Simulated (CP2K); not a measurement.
# SiHF3 (SMILES F[SiH](F)F) at GFN2-xTB

What is the vertical ionisation energy of SiHF3 at GFN2-xTB? 

Program for the calculation: CP2K 2026.2.

6 further runs of the same task are left out: 5 that didn't finish, 1 set aside as unsound or not needed.

## Step 1: The molecule

The species is SiHF3 (5 atoms), meant as a singlet with charge 0. SMILES: `F[SiH](F)F`. The shape is that of a PBE0-D4/def2-TZVP optimisation.

Bond lengths: F1–Si2 1.573 Å, Si2–F3 1.573 Å, Si2–F4 1.573 Å, Si2–H5 1.461 Å. Angles: F1–Si2–F3 108.3°, F1–Si2–F4 108.3°, F3–Si2–F4 108.3°, F1–Si2–H5 110.7°, F3–Si2–H5 110.7°, F4–Si2–H5 110.7°.

## Step 2: The energy at GFN2-xTB

Contents of molecule.xyz:

```xyz
5

F     -0.447100    -0.082200     1.491300
Si     0.040700     0.001700    -0.001800
F     -0.597100     1.281400    -0.657200
F     -0.495900    -1.263300    -0.767200
H      1.499400     0.062400    -0.065100
```

Contents of job.inp:

```
&GLOBAL
  PROJECT job
  RUN_TYPE ENERGY
  PRINT_LEVEL MEDIUM
&END GLOBAL
&FORCE_EVAL
  METHOD Quickstep
  &DFT
    CHARGE 0
    MULTIPLICITY 1
    &QS
      METHOD XTB
      EPS_DEFAULT 1.0E-10
      &XTB
        GFN_TYPE TBLITE
        &TBLITE
          METHOD GFN2
        &END TBLITE
        CHECK_ATOMIC_CHARGES F
      &END XTB
    &END QS
    &POISSON
      PERIODIC NONE
      POISSON_SOLVER ANALYTIC
    &END POISSON
    &SCF
      SCF_GUESS ATOMIC
      EPS_SCF 1.0E-06
      MAX_SCF 150
      ADDED_MOS 8
      &DIAGONALIZATION
        ALGORITHM STANDARD
      &END DIAGONALIZATION
      &MIXING
        METHOD DIRECT_P_MIXING
        ALPHA 0.4
      &END MIXING
      &SMEAR ON
        METHOD FERMI_DIRAC
        ELECTRONIC_TEMPERATURE [K] 300
      &END SMEAR
    &END SCF
    &PRINT
      &MOMENTS
        PERIODIC F
        REFERENCE COM
        MAX_MOMENT 1
      &END MOMENTS
      &MO ON
        ENERGIES T
        OCCUPATION_NUMBERS T
        NDIGITS 6
        &EACH
          QS_SCF 0
        &END EACH
        ADD_LAST NUMERIC
      &END MO
      &HIRSHFELD OFF
      &END HIRSHFELD
    &END PRINT
  &END DFT
  &SUBSYS
    &CELL
      ABC [angstrom] 12.1 12.5 12.3
      PERIODIC NONE
    &END CELL
    &TOPOLOGY
      COORD_FILE_NAME molecule.xyz
      COORD_FILE_FORMAT XYZ
      &CENTER_COORDINATES
      &END CENTER_COORDINATES
    &END TOPOLOGY
  &END SUBSYS
&END FORCE_EVAL
```

Started as:

```
$ OMP_NUM_THREADS=1 cp2k.psmp -i job.inp > job.out 2>&1
```

The log of the run:

```text
CP2K| version string:                                       CP2K version 2026.2
[...]
 GLOBAL| Method name                                                        CP2K
[...]
 GLOBAL| Run type                                                         ENERGY
[...]
                             - Atoms:                                          5
[...]
                             - Spherical basis functions:                     22
[...]
 Number of electrons:                                                         26
[...]
  *** SCF run converged in    14 steps ***
[...]
  Fermi energy:                                                -0.21117316127554
[...]
 TB_DIPOLE| Moment [Debye]          1.63678605       0.06819998      -0.07155814
 TB_DIPOLE| Derivative [a.u.]       0.00000000       0.00000000       0.00000000
[...]
 ENERGY| Total FORCE_EVAL ( QS ) energy [hartree]            -16.628270777509364
[...]
```

Run time: 0.26 s. Hardware: 1 thread of Arm Neoverse V1, shared host.

## Step 3: The doublet cation

molecule.xyz is that of step 2.

Contents of molecule.inp:

```
&GLOBAL
  PROJECT_NAME molecule
  RUN_TYPE ENERGY
  PRINT_LEVEL MEDIUM
&END GLOBAL

&FORCE_EVAL
  METHOD QUICKSTEP
  &DFT
    CHARGE 1
    MULTIPLICITY 2
    UKS T
    # Quickstep
    &QS
      METHOD XTB
      EPS_DEFAULT 1.0E-10
      &XTB
        GFN_TYPE TBLITE
        &TBLITE
          METHOD GFN2
        &END TBLITE
        CHECK_ATOMIC_CHARGES F
      &END XTB
    &END QS
    &POISSON
      PERIODIC NONE
      POISSON_SOLVER ANALYTIC
    &END POISSON
    # SCF settings
    &SCF
      SCF_GUESS ATOMIC
      EPS_SCF 1.0E-06
      MAX_SCF 150
      ADDED_MOS 8
      &DIAGONALIZATION
        ALGORITHM STANDARD
      &END DIAGONALIZATION
      &MIXING
        METHOD DIRECT_P_MIXING
        ALPHA 0.4
      &END MIXING
      &SMEAR ON
        METHOD FERMI_DIRAC
        ELECTRONIC_TEMPERATURE [K] 300
        FIXED_MAGNETIC_MOMENT 1.0
      &END SMEAR
    &END SCF
    &PRINT
      &MOMENTS
        PERIODIC F
        REFERENCE COM
        MAX_MOMENT 1
      &END MOMENTS
      &MO ON
        ENERGIES T
        OCCUPATION_NUMBERS T
        NDIGITS 6
        &EACH
          QS_SCF 0
        &END EACH
        ADD_LAST NUMERIC
      &END MO
      &HIRSHFELD OFF
      &END HIRSHFELD
    &END PRINT
  &END DFT
  # atoms, cell and kinds
  &SUBSYS
    &CELL
      ABC [angstrom] 12.1 12.5 12.3
      PERIODIC NONE
    &END CELL
    &TOPOLOGY
      COORD_FILE_NAME molecule.xyz
      COORD_FILE_FORMAT XYZ
      &CENTER_COORDINATES
      &END CENTER_COORDINATES
    &END TOPOLOGY
  &END SUBSYS
&END FORCE_EVAL
```

Started as:

```
$ OMP_NUM_THREADS=1 cp2k.psmp molecule.inp > molecule.out
```

The log of the run:

```text
CP2K| version string:                                       CP2K version 2026.2
[...]
 GLOBAL| Method name                                                        CP2K
[...]
 GLOBAL| Run type                                                         ENERGY
[...]
                             - Atoms:                                          5
[...]
                             - Spherical basis functions:                     22
[...]
 Number of electrons:                                                         13
[...]
  *** SCF run converged in    19 steps ***
[...]
  Fermi energy:                                                -0.64187695207244
[...]
 TB_DIPOLE| Moment [Debye]          4.16705076       0.17344595      -0.18115624
 TB_DIPOLE| Derivative [a.u.]       0.00000000       0.00000000       0.00000000
[...]
 ENERGY| Total FORCE_EVAL ( QS ) energy [hartree]            -15.999676067496683
[...]
```

Wall time 0.28 s (1 thread of Arm Neoverse V1, shared host).

## Step 4: Outcome

Level: GFN2-xTB.

```
                                                quantity         value
                             singlet SiHF3: total energy  -16.62827 Eh
singlet SiHF3: dipole moment (from atomic charges alone)        1.64 D
                              singlet SiHF3: HOMO energy     -13.44 eV
                              singlet SiHF3: LUMO energy      -4.83 eV
                            singlet SiHF3: HOMO–LUMO gap       8.61 eV
                        singlet SiHF3: dispersion energy  -5.00 kJ/mol
                            doublet cation: total energy  -15.99968 Eh
      doublet cation: HOMO energy (highest over α and β)     -21.50 eV
       doublet cation: LUMO energy (lowest over α and β)     -20.81 eV
                       doublet cation: dispersion energy  -3.82 kJ/mol
      vertical ionisation energy (to the doublet cation)     17.105 eV
```

What this shows: Removing an electron at fixed nuclei costs 17.10 eV (1650 kJ/mol). No empirical shift is applied, and without it xTB methods put this difference several eV too high. The dipole (singlet SiHF3) comes from point charges on the atoms alone, without atomic dipoles, so it is partial.
